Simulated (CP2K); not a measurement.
# C3H8PSi (SMILES C=CC[SiH]P) at AM1

Aim: the energy difference between two shapes of C3H8PSi at AM1, from 2 runs. 

The results are computed with CP2K 2026.2.

5 further runs of the same task are left out: 1 that didn't finish, 4 set aside as unsound or not needed.

## 1. Starting point

The species is C3H8PSi (13 atoms), meant as a doublet with charge 0. SMILES: `C=CC[SiH]P`. Geometry: relaxed at GFN2-xTB. This is one conformer, not always the lowest.

Bond lengths: C1–C2 1.322 Å, C2–C3 1.483 Å, C3–Si4 1.927 Å, Si4–P5 2.237 Å, C1–H6 1.078 Å, C1–H7 1.076 Å, C2–H8 1.082 Å, C3–H9 1.092 Å, C3–H10 1.091 Å, Si4–H11 1.477 Å, P5–H12 1.383 Å, P5–H13 1.382 Å. Some angles: C1–C2–C3 124.4°, C2–C3–Si4 110.7°, C3–Si4–P5 109.6°, C1–C2–H8 120.1°, C3–C2–H8 115.4°, C2–C1–H6 121.5°, C2–C1–H7 122.2°, C2–C3–H9 110.3°, C2–C3–H10 110.3°, Si4–C3–H9 107.5°.

## 2. The energy at AM1

Input file gas.inp:

```
&FORCE_EVAL
   METHOD QUICKSTEP
   &DFT
      CHARGE 0
      MULTIPLICITY 2
      UKS T
      ! Quickstep
      &QS
         METHOD AM1
         EPS_DEFAULT 1.0E-10
         &SE
            &COULOMB
               CUTOFF [angstrom] 50
               RC_RANGE [angstrom] 0
            &END
            &EXCHANGE
               CUTOFF [angstrom] 50
               RC_RANGE [angstrom] 0
            &END
         &END
      &END
      &POISSON
         PERIODIC NONE
         POISSON_SOLVER ANALYTIC
      &END
      ! SCF settings
      &SCF
         SCF_GUESS ATOMIC
         EPS_SCF 1.0E-07
         MAX_SCF 80
         ADDED_MOS 8
         &DIAGONALIZATION
            ALGORITHM STANDARD
         &END
         &MIXING
            METHOD DIRECT_P_MIXING
            ALPHA 0.4
         &END
      &END
      &PRINT
         &MOMENTS
            PERIODIC F
            REFERENCE COM
            MAX_MOMENT 1
         &END
         &MO ON
            ENERGIES T
            OCCUPATION_NUMBERS T
            NDIGITS 6
            &EACH
               QS_SCF 0
            &END
            ADD_LAST NUMERIC
         &END
         &HIRSHFELD OFF
         &END
      &END
   &END
   &SUBSYS
      &CELL
         ABC [angstrom] 16.3 14.2 13
         PERIODIC NONE
      &END
      &COORD
         SCALED T
         C    0.37200613   0.36970141   0.45611962
         C    0.41278528   0.39440211   0.53973885
         C    0.50316258   0.40519014   0.54507346
         Si   0.53353129   0.53631761   0.54136962
         P    0.66787546   0.54937324   0.50920346
         H    0.40319693   0.35356972   0.38515346
         H    0.30618160   0.36373732   0.45508115
         H    0.37999018   0.41035845   0.60998885
         H    0.53211902   0.37086268   0.47924115
         H    0.52692577   0.37236338   0.61484654
         H    0.48870798   0.58134225   0.45576269
         H    0.69381840   0.53804296   0.60975962
         H    0.66890798   0.64643028   0.51656654
      &END
   &END
&END
&GLOBAL
   PROJECT gas
   RUN_TYPE ENERGY
   PRINT_LEVEL MEDIUM
&END
```

The run is started by

```
$ OMP_NUM_THREADS=1 cp2k.psmp -i gas.inp > gas.out 2>&1
```

Log:

```text
CP2K| version string:                                       CP2K version 2026.2
[...]
 GLOBAL| Method name                                                        CP2K
[...]
 GLOBAL| Run type                                                         ENERGY
[...]
                             - Atoms:                                         13
[...]
                             - Spherical basis functions:                     28
[...]
 Number of electrons:                                                         15
[...]
     1 P_Mix/Diag. 0.40E+00    0.0     0.48099460       -18.4498774318 -1.84E+01
[...]
    57 DIIS/Diag.  0.10E-06    0.0     0.00000010       -25.8688445086 -7.82E-14
  *** SCF run converged in    57 steps ***
  Core-core repulsion energy [eV]:                           1867.85991919938601
  Core Hamiltonian energy [eV]:                             -1060.10839703369993
  Two-electron integral energy [eV]:                        -3023.35716003073640
  Electronic energy [eV]:                                   -2571.78697704906790
  Total energy [eV]:                                         -703.92705784968200
  Atomic reference energy [eV]:                               705.34096008343670
  Heat of formation [kcal/mol]:                                32.60536267444654
[...]
 SE_DIPOLE| Moment [Debye]          1.68654128      -1.30791435      -2.59050376
 SE_DIPOLE| Derivative [a.u.]       0.00000000       0.00000000       0.00000000
 ENERGY| Total FORCE_EVAL ( QS ) energy [hartree]            -25.868844508622011
[...]
```

Wall time 0.69 s (1 thread of Arm Neoverse N1, shared host); peak memory 0.14 GiB.

## 3. The distorted shape at the same level

Input file calc.inp:

```
&FORCE_EVAL
  METHOD QUICKSTEP
  &DFT
    MULTIPLICITY 2
    UNRESTRICTED_KOHN_SHAM T
    &QS
      METHOD AM1
      EPS_DEFAULT 1.0E-10
      &SE
        &COULOMB
          CUTOFF [angstrom] 50
          RC_RANGE [angstrom] 0
        &END COULOMB
        &EXCHANGE
          CUTOFF [angstrom] 50
          RC_RANGE [angstrom] 0
        &END EXCHANGE
      &END SE
    &END QS
    &POISSON
      PERIODIC NONE
      POISSON_SOLVER ANALYTIC
    &END POISSON
    &SCF
      SCF_GUESS ATOMIC
      EPS_SCF 1.0E-07
      MAX_SCF 80
      ADDED_MOS 8
      &DIAGONALIZATION
        ALGORITHM STANDARD
      &END DIAGONALIZATION
      &MIXING
        METHOD DIRECT_P_MIXING
        ALPHA 0.4
      &END MIXING
    &END SCF
    &PRINT
      &MOMENTS
        PERIODIC F
        REFERENCE COM
        MAX_MOMENT 1
      &END MOMENTS
      &MO ON
        ENERGIES T
        OCCUPATION_NUMBERS T
        NDIGITS 6
        &EACH
          QS_SCF 0
        &END EACH
        ADD_LAST NUMERIC
      &END MO
      &HIRSHFELD OFF
      &END HIRSHFELD
    &END PRINT
  &END DFT
  ! atoms, cell and kinds
  &SUBSYS
    &CELL
      ABC 16.2 14.3 13.1
      PERIODIC NONE
    &END CELL
    &COORD
      SCALED T
      C    0.36337250   0.37459951   0.45051664
      C    0.40711145   0.39571783   0.54072756
      C    0.49504194   0.39788895   0.55013351
      Si   0.52847114   0.53736175   0.53472397
      P    0.66354991   0.54284566   0.50176198
      H    0.40728441   0.34953203   0.38218695
      H    0.30812657   0.36779126   0.44358443
      H    0.38184318   0.40739762   0.60400939
      H    0.53021188   0.36493280   0.47497214
      H    0.52426423   0.37490231   0.61781305
      H    0.48196769   0.57591119   0.45636595
      H    0.69187343   0.54411112   0.59522748
      H    0.66348108   0.65046797   0.51026702
    &END COORD
  &END SUBSYS
&END FORCE_EVAL
&GLOBAL
  PROJECT_NAME calc
  RUN_TYPE ENERGY
  PRINT_LEVEL MEDIUM
&END GLOBAL
```

The run is started by

```
$ OMP_NUM_THREADS=1 cp2k.psmp -i calc.inp -o calc.out
```

Log:

```text
CP2K| version string:                                       CP2K version 2026.2
[...]
 GLOBAL| Method name                                                        CP2K
[...]
 GLOBAL| Run type                                                         ENERGY
[...]
                             - Atoms:                                         13
[...]
                             - Spherical basis functions:                     28
[...]
 Number of electrons:                                                         15
[...]
     1 P_Mix/Diag. 0.40E+00    0.0     0.48067963       -18.4089079183 -1.84E+01
[...]
    40 DIIS/Diag.  0.19E-06    0.0     0.00000009       -25.7703220527 -4.05E-13
  *** SCF run converged in    40 steps ***
  Core-core repulsion energy [eV]:                           1861.33599226800584
  Core Hamiltonian energy [eV]:                             -1057.98255487090978
  Two-electron integral energy [eV]:                        -3009.19912575864419
  Electronic energy [eV]:                                   -2562.58211775023210
  Total energy [eV]:                                         -701.24612548222615
  Atomic reference energy [eV]:                               705.34096008343670
  Heat of formation [kcal/mol]:                                94.42913666653439
[...]
 SE_DIPOLE| Moment [Debye]          1.31900862      -1.48239092      -2.40545270
 SE_DIPOLE| Derivative [a.u.]       0.00000000       0.00000000       0.00000000
 ENERGY| Total FORCE_EVAL ( QS ) energy [hartree]            -25.770322052667979
[...]
```

Wall time 0.63 s (1 thread of Arm Neoverse N1, shared host); peak memory 0.14 GiB.

## 4. What came out

Level: AM1.

| quantity | value |
| --- | --- |
| first shape: total energy | -25.86884 Eh |
| first shape: dipole moment | 3.36 D |
| first shape: HOMO energy (highest over α and β) | -9.07 eV |
| first shape: LUMO energy (lowest over α and β) | -1.16 eV |
| first shape: heat of formation | 32.6 kcal/mol |
| distorted shape: total energy | -25.77032 Eh |
| distorted shape: dipole moment | 3.12 D |
| distorted shape: HOMO energy (highest over α and β) | -8.94 eV |
| distorted shape: LUMO energy (lowest over α and β) | -1.18 eV |
| distorted shape: heat of formation | 94.4 kcal/mol |
| energy change with the atoms displaced | 2.681 eV |

What this shows: With the atoms displaced the energy rises by 2.68 eV (259 kJ/mol). The first shape isn't relaxed at this level, so the change isn't measured from a minimum.
